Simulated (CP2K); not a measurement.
# K2Br2 ((KBr)2 ring): a first try and a second

Aim: energy and gradient of K2Br2 ((KBr)2 ring) at GFN1-xTB.

The calculation is run with CP2K 2026.2.

5 further runs of the same task are left out: 4 that didn't finish, 1 set aside as unsound or not needed.

## (1) The system as given

The species is K2Br2 (4 atoms), meant as a singlet with charge 0. The shape comes from GFN2-xTB, which is rough for such elements, and wasn't checked as a minimum.

Bond lengths: K1–Br2 2.995 Å, Br2–K3 2.994 Å, K1–Br4 2.994 Å, K3–Br4 2.997 Å. Angles: K1–Br2–K3 92.9°, Br2–K1–Br4 87.2°, Br2–K3–Br4 87.1°, K1–Br4–K3 92.8°.

## (2) Try one

Input file calc.inp:

```
&GLOBAL
  PROJECT_NAME calc
  RUN_TYPE ENERGY_FORCE
  PRINT_LEVEL MEDIUM
&END GLOBAL
&FORCE_EVAL
  METHOD QS
  &DFT
    # Quickstep
    &QS
      METHOD XTB
      EPS_DEFAULT 1.0E-10
      &XTB
        GFN_TYPE 1
        CHECK_ATOMIC_CHARGES F
      &END XTB
    &END QS
    &POISSON
      PERIODIC NONE
      POISSON_SOLVER ANALYTIC
    &END POISSON
    &SCF
      SCF_GUESS ATOMIC
      EPS_SCF 1.0E-06
      MAX_SCF 50
      &OT
        MINIMIZER CG
        PRECONDITIONER FULL_SINGLE_INVERSE
      &END OT
      &OUTER_SCF
        EPS_SCF 1.0E-06
        MAX_SCF 10
      &END OUTER_SCF
    &END SCF
    # extra output
    &PRINT
      &MOMENTS
        PERIODIC F
        REFERENCE COM
        MAX_MOMENT 1
      &END MOMENTS
      &MO_CUBES
        NLUMO 3
        NHOMO -1
        WRITE_CUBE F
      &END MO_CUBES
      &HIRSHFELD OFF
      &END HIRSHFELD
    &END PRINT
  &END DFT
  &SUBSYS
    &CELL
      ABC [Ang] 12.6 13.2 13.5
      PERIODIC NONE
    &END CELL
    &COORD
      UNIT bohr
      K      1.7894573     1.6016752    -3.3214204
      Br    -2.4581179     3.0260373     0.1358713
      K     -1.7909312    -1.6018830     3.3227810
      Br     2.4595919    -3.0258106    -0.1372508
    &END COORD
    &TOPOLOGY
      &CENTER_COORDINATES
      &END CENTER_COORDINATES
    &END TOPOLOGY
  &END SUBSYS
  &PRINT
    &FORCES ON
    &END FORCES
  &END PRINT
&END FORCE_EVAL
```

The run is started by

```
$ OMP_NUM_THREADS=1 cp2k.psmp calc.inp > calc.out
```

Standard output:

```text
*******************************************************************************
 *   ___                                                                       *
 *  /   \                                                                      *
 * [ABORT]                                                                     *
 *  \___/                            Unknown unit: Ang                         *
 *    |                                                                        *
 *  O/|                                                                        *
 * /| |                                                                        *
 * / \                                                   common/cp_units.F:384 *
 *******************************************************************************

 ===== Routine Calling Stack =====

            6 val_create_parsing
            5 section_vals_parse
            4 section_vals_parse
            3 section_vals_parse
            2 section_vals_parse
            1 read_input

Program received signal SIGABRT: Process abort signal.
```

Wall time 0.18 s (1 thread of Arm Neoverse V2, shared host).

## (3) What went wrong

The input was rejected.

The telling line is `\___/                            Unknown unit: Ang`. What is wrong: the input holds a word that the program doesn't know.

## (4) The mended input

Input file job.inp:

```
&GLOBAL
 PROJECT job
 RUN_TYPE ENERGY_FORCE
 PRINT_LEVEL MEDIUM
&END

&FORCE_EVAL
 METHOD Quickstep
 &DFT
  &QS
   METHOD XTB
   EPS_DEFAULT 1.0E-10
   &XTB
    GFN_TYPE 1
    CHECK_ATOMIC_CHARGES F
   &END
  &END
  ! isolated system
  &POISSON
   PERIODIC NONE
   POISSON_SOLVER ANALYTIC
  &END
  &SCF
   SCF_GUESS ATOMIC
   EPS_SCF 1.0E-06
   MAX_SCF 50
   &OT
    MINIMIZER CG
    PRECONDITIONER FULL_SINGLE_INVERSE
   &END
   &OUTER_SCF
    EPS_SCF 1.0E-06
    MAX_SCF 10
   &END
  &END
  ! extra output
  &PRINT
   &MOMENTS
    PERIODIC F
    REFERENCE COM
    MAX_MOMENT 1
   &END
   &MO_CUBES
    NLUMO 3
    NHOMO -1
    WRITE_CUBE F
   &END
   &HIRSHFELD OFF
   &END
  &END
 &END
 ! structure
 &SUBSYS
  &CELL
   ABC 12.6 13.2 13.5
   PERIODIC NONE
  &END
  &COORD
   UNIT bohr
   K      1.7894573     1.6016752    -3.3214204
   Br    -2.4581179     3.0260373     0.1358713
   K     -1.7909312    -1.6018830     3.3227810
   Br     2.4595919    -3.0258106    -0.1372508
  &END
  &TOPOLOGY
   &CENTER_COORDINATES
   &END
  &END
 &END
 &PRINT
  &FORCES ON
  &END
 &END
&END
```

The run is started by

```
$ OMP_NUM_THREADS=1 cp2k.psmp -i job.inp -o job.out
```

Standard output:

```text
CP2K| version string:                                       CP2K version 2026.2
[...]
 GLOBAL| Method name                                                        CP2K
[...]
 GLOBAL| Run type                                                   ENERGY_FORCE
[...]
                             - Atoms:                                          4
[...]
                             - Spherical basis functions:                     26
[...]
 Number of electrons:                                                         16
[...]
     1 OT CG       0.80E-01    0.0     0.15270510        -8.4354407856 -8.44E+00
[...]
    16 OT CG       0.63E-01    0.0     0.00000025        -8.5601569394 -9.27E-12
  *** SCF run converged in    16 steps ***
[...]
 TB_DIPOLE| Moment [Debye]         -0.00394626      -0.00150999       0.00490705
 TB_DIPOLE| Derivative [a.u.]       0.00000000       0.00000000       0.00000000
[...]
 ENERGY| Total FORCE_EVAL ( QS ) energy [hartree]             -8.560156939404566
 FORCES| Atomic forces [hartree/bohr]
 FORCES|   Atom     x               y               z               |f|
 FORCES|      1 -3.63687826E-03 -3.23248334E-03  6.73116356E-03   8.30568449E-03
 FORCES|      2  2.29814706E-04 -2.86091456E-04 -1.04349396E-05   3.67113073E-04
 FORCES|      3  3.69209223E-03  3.23598788E-03 -6.79385353E-03   8.38210047E-03
 FORCES|      4 -2.85028680E-04  2.82586912E-04  7.31249079E-05   4.07975445E-04
 FORCES| Sum     8.13151629E-18  1.59377719E-17 -7.99599102E-18
 FORCES| Total atomic force                                       1.95977040E-17
[...]
```

Wall time 0.38 s (1 thread of Arm Neoverse V2, shared host).

## (5) Results

Level: GFN1-xTB.

```
                                 quantity         value
                             total energy   -8.56016 Eh
dipole moment (from atomic charges alone)        0.01 D
                              HOMO energy      -9.80 eV
                        dispersion energy  -4.20 kJ/mol
                 largest force on an atom    0.431 eV/Å
```

What this shows: The largest force is 0.43 eV/Å: the shape isn't a stationary point for this species at this level.
